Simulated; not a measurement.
# B2FH3O2: geometry optimisation, by script

What geometry does B2FH3O2 take? A script is to give a geometry optimisation; the system is B2FH3O2.

All numbers are computed with an electronic-structure code through its Python package. Level of theory: Hartree-Fock/def2-SVP.

## 1. The structure

Bond lengths: O1–B2 1.473 Å, B2–O3 1.460 Å, O3–B4 1.428 Å, B4–F5 1.404 Å, O1–H6 1.041 Å, B2–H7 1.159 Å, B4–H8 1.215 Å. Angles: O1–B2–O3 119.0°, O1–B2–H7 120.9°, O3–B2–H7 119.9°, B2–O1–H6 102.5°, B2–O3–B4 107.1°, O3–B4–F5 126.6°, O3–B4–H8 115.9°, F5–B4–H8 117.4°.

The script reads b2fh3o2.xyz:

```xyz
8

O     1.01750    1.22330    1.06860
B    -0.09660    0.26250    1.00610
O     0.13640   -1.05330    0.41800
B    -0.15850   -0.94810   -0.97540
F     0.74230   -0.61430   -1.99890
H     0.85990    1.80680    0.22130
H    -1.11510    0.49920    1.50520
H    -1.29360   -1.23320   -1.30060
```

## 2. The code

Contents of b2fh3o2_opt.py:

```python
# -*- coding: utf-8 -*-
"""Geometry optimisation of B2FH3O2."""

import itertools
import warnings

import dft
from ase.data import atomic_numbers, covalent_radii
import numpy as np

params = {
    "basis": "def2-SVP",
    "functional": "hf",
}


def main():
    warnings.simplefilter("ignore", dft.DeckWarning)

    mol = dft.Crystal.molecule_from_extxyz("b2fh3o2.xyz")

    model = (
        mol.calculation()
        .basis(gaussian=params["basis"])
        .functional(params["functional"])
        .accuracy("medium")
        .scf(lower_state_search="light")
    )
    symbols = [site.symbol for site in mol.cartesian_sites]
    start = np.array([site.position_ang for site in mol.cartesian_sites], dtype=float)
    def progress(event):
        if event["event"] == "relax_step":
            row = event["data"]
            print(f"step {row['step']:3d}  E = {row['lagrangian_ev']:.6f} eV  largest force component {row['allowed_force_max_ev_ang']:.4f} eV/A")


    summary = model.relax(force_tolerance=0.005, max_steps=100).session().plan().execute(on_event=progress).report
    end = np.array(summary["positions_ang"])

    for key in ("converged", "free_energy_ev", "reference_energy_ev", "n_frozen", "n_occupied", "n_virtual"):
        print(f"{key:22s} {summary[key]}")

    # pairs closer than 1.2 times the sum of covalent radii, before or after
    radius = [covalent_radii[atomic_numbers[s]] for s in symbols]
    span = lambda where, i, j: np.linalg.norm(where[i] - where[j])
    bonded = [(i, j) for i, j in itertools.combinations(range(len(symbols)), 2) if min(span(start, i, j), span(end, i, j)) < 1.2 * (radius[i] + radius[j])]
    print("pair        before    after (A)")
    for i, j in bonded:
        print(f"{symbols[i]}{i}-{symbols[j]}{j}".ljust(10), f"{span(start, i, j):8.4f} {span(end, i, j):8.4f}")
    with open("b2fh3o2_opt.xyz", "w") as handle:
        handle.write(f"{len(symbols)}\nrelaxed B2FH3O2\n")
        handle.writelines(f"{s:2s} {x:11.6f} {y:11.6f} {z:11.6f}\n" for s, (x, y, z) in zip(symbols, end))


if __name__ == "__main__":
    main()
```

## 3. The input behind the calls

The engine receives this input:

```yaml
crystal:
  periodic: [false, false, false]
  atoms:
    - { symbol: O, position_ang: [1.0175, 1.2233, 1.0686] }
    - { symbol: B, position_ang: [-0.0966, 0.2625, 1.0061] }
    - { symbol: O, position_ang: [0.1364, -1.0533, 0.418] }
    - { symbol: B, position_ang: [-0.1585, -0.9481, -0.9754] }
    - { symbol: F, position_ang: [0.7423, -0.6143, -1.9989] }
    - { symbol: H, position_ang: [0.8599, 1.8068, 0.2213] }
    - { symbol: H, position_ang: [-1.1151, 0.4992, 1.5052] }
    - { symbol: H, position_ang: [-1.2936, -1.2332, -1.3006] }
accuracy: medium
basis:
  gaussian:
    orbitals: def2-SVP
hamiltonian:
  xc: hf
scf:
  lower_state_search: light
relax:
  f_tol: 0.005
  max_steps: 100
```

## 4. Running it

Started as:

```console
$ python b2fh3o2_opt.py
```

The log of the run:

```text
step   1  E = -8168.351251 eV  largest force component 4.5188 eV/A
step   2  E = -8169.056551 eV  largest force component 2.7802 eV/A
step   3  E = -8169.444129 eV  largest force component 1.8735 eV/A
step   4  E = -8169.699545 eV  largest force component 1.1547 eV/A
step   5  E = -8169.850893 eV  largest force component 1.6814 eV/A
step   6  E = -8170.033701 eV  largest force component 1.0197 eV/A
step   7  E = -8170.184014 eV  largest force component 0.7113 eV/A
step   8  E = -8170.291526 eV  largest force component 0.6812 eV/A
step   9  E = -8170.364862 eV  largest force component 0.7856 eV/A
step  10  E = -8170.370232 eV  largest force component 1.4863 eV/A
step  11  E = -8170.495445 eV  largest force component 0.3217 eV/A
step  12  E = -8170.543621 eV  largest force component 0.4769 eV/A
step  13  E = -8170.571607 eV  largest force component 0.2743 eV/A
step  14  E = -8170.579893 eV  largest force component 0.1570 eV/A
step  15  E = -8170.584993 eV  largest force component 0.1420 eV/A
step  16  E = -8170.563170 eV  largest force component 0.7721 eV/A
step  17  E = -8170.595670 eV  largest force component 0.0949 eV/A
step  18  E = -8170.600637 eV  largest force component 0.1234 eV/A
step  19  E = -8170.585275 eV  largest force component 0.5756 eV/A
step  20  E = -8170.603893 eV  largest force component 0.0860 eV/A
step  21  E = -8170.607408 eV  largest force component 0.0253 eV/A
step  22  E = -8170.585279 eV  largest force component 0.6462 eV/A
step  23  E = -8170.608367 eV  largest force component 0.0132 eV/A
step  24  E = -8170.608985 eV  largest force component 0.0134 eV/A
step  25  E = -8170.606492 eV  largest force component 0.2064 eV/A
step  26  E = -8170.609080 eV  largest force component 0.0606 eV/A
step  27  E = -8170.608777 eV  largest force component 0.0934 eV/A
step  28  E = -8170.609164 eV  largest force component 0.0165 eV/A
step  29  E = -8170.609244 eV  largest force component 0.0012 eV/A
converged              True
free_energy_ev         -8170.609244101254
reference_energy_ev    -8170.609244101254
n_frozen               0
n_occupied             [19, 19]
n_virtual              [66, 66]
pair        before    after (A)
O0-B1        1.4725   1.3397
O0-H5        1.0408   0.9431
B1-O2        1.4600   1.3637
B1-H6        1.1587   1.2006
O2-B3        1.4281   1.3387
B3-F4        1.4037   1.3194
B3-H7        1.2147   1.1926
```

It took 42 s on 1 thread of Arm Neoverse V1, shared host; peak memory 0.22 GiB.

File b2fh3o2_opt.xyz afterwards:

```xyz
8
relaxed B2FH3O2
O     0.994016    0.913678    1.532116
B     0.119434    0.606600    0.564908
O     0.137390   -0.671281    0.089254
B    -0.328689   -1.231607   -1.033618
F    -0.701705   -0.472511   -2.046275
H     0.941257    1.802335    1.843455
H    -0.663304    1.412000    0.140608
H    -0.406099   -2.416314   -1.146147
```

Lines on the test bed's own set-up are left out of the output.

A comment line of the script is reworded here; the code is as run.

## 5. Size and end state of the run

The report of the run holds:

```
             item        value
SCF cycles in all          286
         orbitals           85
total energy (eV)  -8170.60924
```

## 6. How the relaxation went

The steps of the relaxation:

| step | E - E(step 1) (eV) | largest force component (eV/Å) |
| --- | --- | --- |
| 1 | 0.0000 | 4.5188 |
| 2 | -0.7053 | 2.7802 |
| 3 | -1.0929 | 1.8735 |
| 4 | -1.3483 | 1.1547 |
| 5 | -1.4996 | 1.6814 |
| 6 | -1.6825 | 1.0197 |
| 7 | -1.8328 | 0.7113 |
| 8 | -1.9403 | 0.6812 |
| 9 | -2.0136 | 0.7856 |
| 10 | -2.0190 | 1.4863 |
| 11 | -2.1442 | 0.3217 |
| 12 | -2.1924 | 0.4769 |
| 13 | -2.2204 | 0.2743 |
| 14 | -2.2286 | 0.1570 |
| 15 | -2.2337 | 0.1420 |
| 16 | -2.2119 | 0.7721 |
| 17 | -2.2444 | 0.0949 |
| 18 | -2.2494 | 0.1234 |
| 19 | -2.2340 | 0.5756 |
| 20 | -2.2526 | 0.0860 |
| 21 | -2.2562 | 0.0253 |
| 22 | -2.2340 | 0.6462 |
| 23 | -2.2571 | 0.0132 |
| 24 | -2.2577 | 0.0134 |
| 25 | -2.2552 | 0.2064 |
| 26 | -2.2578 | 0.0606 |
| 27 | -2.2575 | 0.0934 |
| 28 | -2.2579 | 0.0165 |
| 29 | -2.2580 | 0.0012 |

Step 1 is the start. Steps 16, 19, 22, 25, 27 were tried and not accepted.

Before: Bond lengths: O1–B2 1.473 Å, B2–O3 1.460 Å, O3–B4 1.428 Å, B4–F5 1.404 Å, O1–H6 1.041 Å, B2–H7 1.159 Å, B4–H8 1.215 Å. Angles: O1–B2–O3 119.0°, O1–B2–H7 120.9°, O3–B2–H7 119.9°, B2–O1–H6 102.5°, B2–O3–B4 107.1°, O3–B4–F5 126.6°, O3–B4–H8 115.9°, F5–B4–H8 117.4°.

After: Bond lengths: O1–B2 1.340 Å, B2–O3 1.364 Å, O3–B4 1.339 Å, B4–F5 1.319 Å, O1–H6 0.943 Å, B2–H7 1.201 Å, B4–H8 1.193 Å. Angles: O1–B2–O3 117.3°, O1–B2–H7 121.8°, O3–B2–H7 120.9°, B2–O1–H6 114.7°, B2–O3–B4 132.9°, O3–B4–F5 120.1°, O3–B4–H8 121.2°, F5–B4–H8 118.7°.

## 7. Results

| quantity | value |
| --- | --- |
| total energy | -8170.6092 eV |
| dipole moment | 1.89 D |
| moves of the relaxation | 23 |
| energy gained | 2.258 eV |
| last largest force component | 0.0012 eV/Å |

**Reading.** After 23 moves the largest shift is 1.703 Å, of atom 7 (H). So large a move can change the bonding: the results belong to the relaxed structure. The end point is the stationary point reached from this start; no frequency run checks that it is a minimum, and the basis set is modest.
